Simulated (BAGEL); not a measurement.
# Si2H5OF (SMILES O[SiH](F)[SiH3]), step by step

Wanted: a single-point energy (HF/6-31G*), then a single-point energy (NEVPT2(2,2)/6-31G*) of Si2H5OF. 

The results are computed with BAGEL 1.2.2.

1 further run of the same task is left out (set aside as unsound or not needed).

## Step 1: Starting point

Si2H5OF: 9 atoms, total charge 0, spin state singlet. SMILES: `O[SiH](F)[SiH3]`. The O1–Si2 distance was set to 2.618 Å, away from the relaxed value. At this shape a bond of the SMILES string is far longer than usual.

Bond lengths: Si2–F3 1.603 Å, Si2–Si4 2.339 Å, O1–H5 0.959 Å, Si2–H6 1.488 Å, Si4–H7 1.487 Å, Si4–H8 1.487 Å, Si4–H9 1.486 Å. Angles: F3–Si2–Si4 109.3°, F3–Si2–H6 105.0°, Si4–Si2–H6 114.9°, Si2–Si4–H7 109.6°, Si2–Si4–H8 109.5°, Si2–Si4–H9 110.3°, H7–Si4–H8 108.8°, H7–Si4–H9 109.3°, H8–Si4–H9 109.4°. A long bond or contact: O1–Si2 2.618 Å.

## Step 2: A single-point energy at HF/6-31G(d) (density fitting with svp-jkfit, spherical functions) (run 1)

calc.json reads:

```json
{ "bagel" : [

{
  "title" : "molecule",
  "basis" : "6-31gs.json",
  "df_basis" : "svp-jkfit",
  "angstrom" : true,
  "geometry" : [
    { "atom" : "O", "xyz" : [      -0.129101,      -0.880919,       2.674336 ] },
    { "atom" : "Si", "xyz" : [      -0.831500,      -0.160600,       0.257700 ] },
    { "atom" : "F", "xyz" : [      -1.775600,       1.133800,       0.319400 ] },
    { "atom" : "Si", "xyz" : [       1.135000,       0.371100,      -0.891700 ] },
    { "atom" : "H", "xyz" : [      -0.787101,      -1.275719,       3.249236 ] },
    { "atom" : "H", "xyz" : [      -1.664600,      -1.215400,      -0.380600 ] },
    { "atom" : "H", "xyz" : [       0.798700,       0.860600,      -2.255200 ] },
    { "atom" : "H", "xyz" : [       1.981700,      -0.845200,      -1.013900 ] },
    { "atom" : "H", "xyz" : [       1.887800,       1.425600,      -0.163800 ] }
  ]
},

{
  "title" : "hf"
},

{
  "title" : "print",
  "file" : "orbitals.molden",
  "orbitals" : true
}

]}
```

The basis set 6-31G* is read from a file made from the Basis Set Exchange's data (not shown).

Run with:

```sh
BAGEL_NUM_THREADS=1 BAGEL calc.json > calc.out
```

The log of the run:

```text
* using 1 threads per process

  ===============================================================
  ===============================================================

  *** Geometry ***

  { "atom" : "O", "xyz" : [     -0.243966,     -1.664696,      5.053763 ] },
  { "atom" : "Si", "xyz" : [     -1.571307,     -0.303490,      0.486982 ] },
  { "atom" : "F", "xyz" : [     -3.355398,      2.142571,      0.603579 ] },
  { "atom" : "Si", "xyz" : [      2.144839,      0.701277,     -1.685069 ] },
  { "atom" : "H", "xyz" : [     -1.487405,     -2.410760,      6.140166 ] },
  { "atom" : "H", "xyz" : [     -3.145638,     -2.296773,     -0.719230 ] },
  { "atom" : "H", "xyz" : [      1.509324,      1.626298,     -4.261710 ] },
  { "atom" : "H", "xyz" : [      3.744870,     -1.597197,     -1.915993 ] },
  { "atom" : "H", "xyz" : [      3.567425,      2.693994,     -0.309537 ] },

  Number of auxiliary basis functions:      500

  Since a DF basis is specified, we compute 2- and 3-index integrals:
    o Being stored without compression. Storage requirement is 0.022 GB

  Number of basis functions:       74
  Number of electrons      :       50

    * METHOD: MOLECULE                             0.26

  *** RHF ***

  === Nuclear Repulsion ===
   204.6852649838

      * DIIS with orbital gradients will be used.

  === RHF iteration (6-31gs.json) ===
      0       -754.55951143          0.02792349           0.07
      1       -754.55219670          0.02969405           0.07
      2       -754.95980286          0.00386662           0.07
      3       -754.96755228          0.00160555           0.07
      4       -754.96918432          0.00034673           0.07
      5       -754.96937686          0.00012575           0.07
      6       -754.96940432          0.00005211           0.07
      7       -754.96940998          0.00001889           0.07
      8       -754.96941044          0.00000844           0.07
      9       -754.96941049          0.00000410           0.07
     10       -754.96941053          0.00000157           0.07
     11       -754.96941053          0.00000093           0.07
     12       -754.96941053          0.00000046           0.07
     13       -754.96941054          0.00000021           0.07
     14       -754.96941054          0.00000007           0.07
     15       -754.96941054          0.00000003           0.07
     16       -754.96941054          0.00000002           0.07
     17       -754.96941054          0.00000000           0.07
    * SCF iteration converged.

    * Permanent dipole moment:
           (    0.249483,     0.106734,     1.571992) a.u.

    * METHOD: HF                                   1.42

    * METHOD: PRINT                                0.02

  ===============================================================
```

Run time: 1.8 s. Hardware: 1 thread of Arm Neoverse V1, shared host; peak memory 0.15 GiB.

## Step 3: The energy at NEVPT2(2,2)/6-31G(d) (density fitting with svp-jkfit, spherical functions) (run 2)

input.json reads:

```json
{ "bagel": [

{
  "title": "molecule",
  "basis": "6-31gs.json",
  "df_basis": "svp-jkfit",
  "angstrom": true,
  "geometry": [
    { "atom": "O", "xyz": [   -0.129101,   -0.880919,    2.674336 ] },
    { "atom": "Si", "xyz": [   -0.831500,   -0.160600,    0.257700 ] },
    { "atom": "F", "xyz": [   -1.775600,    1.133800,    0.319400 ] },
    { "atom": "Si", "xyz": [    1.135000,    0.371100,   -0.891700 ] },
    { "atom": "H", "xyz": [   -0.787101,   -1.275719,    3.249236 ] },
    { "atom": "H", "xyz": [   -1.664600,   -1.215400,   -0.380600 ] },
    { "atom": "H", "xyz": [    0.798700,    0.860600,   -2.255200 ] },
    { "atom": "H", "xyz": [    1.981700,   -0.845200,   -1.013900 ] },
    { "atom": "H", "xyz": [    1.887800,    1.425600,   -0.163800 ] }
  ]
},
{
  "title": "hf"
},
{
  "title": "nevpt2",
  "nstate": 1,
  "nact": 2,
  "nclosed": 24,
  "active": [25, 26],
  "maxiter": 200,
  "natocc": true,
  "ncore": 12
},
{
  "title": "print",
  "file": "orbitals.molden",
  "orbitals": true
}

]}
```

The basis set 6-31G* is read from a file made from the Basis Set Exchange's data (not shown).

Run with:

```sh
BAGEL_NUM_THREADS=1 BAGEL input.json > input.out
```

The log of the run:

```text
* using 1 threads per process

  ===============================================================
  ===============================================================

  *** Geometry ***

  { "atom" : "O", "xyz" : [     -0.243966,     -1.664696,      5.053763 ] },
  { "atom" : "Si", "xyz" : [     -1.571307,     -0.303490,      0.486982 ] },
  { "atom" : "F", "xyz" : [     -3.355398,      2.142571,      0.603579 ] },
[... 5 lines of this table left out ...]
  { "atom" : "H", "xyz" : [      3.567425,      2.693994,     -0.309537 ] },

  Number of auxiliary basis functions:      500

  Since a DF basis is specified, we compute 2- and 3-index integrals:
    o Being stored without compression. Storage requirement is 0.022 GB

  Number of basis functions:       74
  Number of electrons      :       50

    * METHOD: MOLECULE                             0.26

  *** RHF ***

[... 11 lines left out ...]
    * SCF iteration converged.
[... 1 line left out ...]
    * Permanent dipole moment:
[... 22 lines left out ...]
      0  0      -754.98458198     5.26e-03      0.02

      1  0      -755.00982811     2.25e-03      0.35
[... 41 lines of this table left out ...]
     22  0      -755.01915466     5.44e-09      0.26

    * Second-order optimization converged. *

     guess   0:   closed 1.                   open ..

  === FCI iteration ===

      0  0      -754.95823290     9.22e-02      0.00
      1  0      -755.01205463     2.61e-02      0.00
      2  0 *    -755.01915466     1.22e-15      0.00

     * ci vector, state   0, <S^2> = 0.0000
       2.     0.9473987524
       .2    -0.3200556264

  === DF-NEVPT2 calculation ===

    * 3-index integral transformation done
    * assembly done

      NEVPT2 correlation energy:   -0.4771065180      0.12

          (+0)     -0.3839339213
          (+0)'    -0.0297223791
          (+1)     -0.0168448122
          (+1)'    -0.0000000000
          (+2)     -0.0006849327
          (-1)     -0.0432704003
          (-1)'     0.0000000000
          (-2)     -0.0026500723

      NEVPT2 total energy:       -755.4962611763

    * METHOD: NEVPT2                               8.67

    * METHOD: PRINT                                0.01

  ===============================================================
```

It took 11 s on 1 thread of Arm Neoverse V1, shared host; peak memory 0.15 GiB.

## Step 4: Results

| quantity | value |
| --- | --- |
| run 1, HF/6-31G*: total energy | -754.96941 Eh |
| run 1, HF/6-31G*: dipole moment | 4.05 D |
| run 1, HF/6-31G*: HOMO energy | -10.10 eV |
| run 1, HF/6-31G*: LUMO energy | 0.87 eV |
| run 1, HF/6-31G*: HOMO–LUMO gap | 10.97 eV |
| run 2, NEVPT2(2,2)/6-31G*: total energy | -755.49626 Eh |
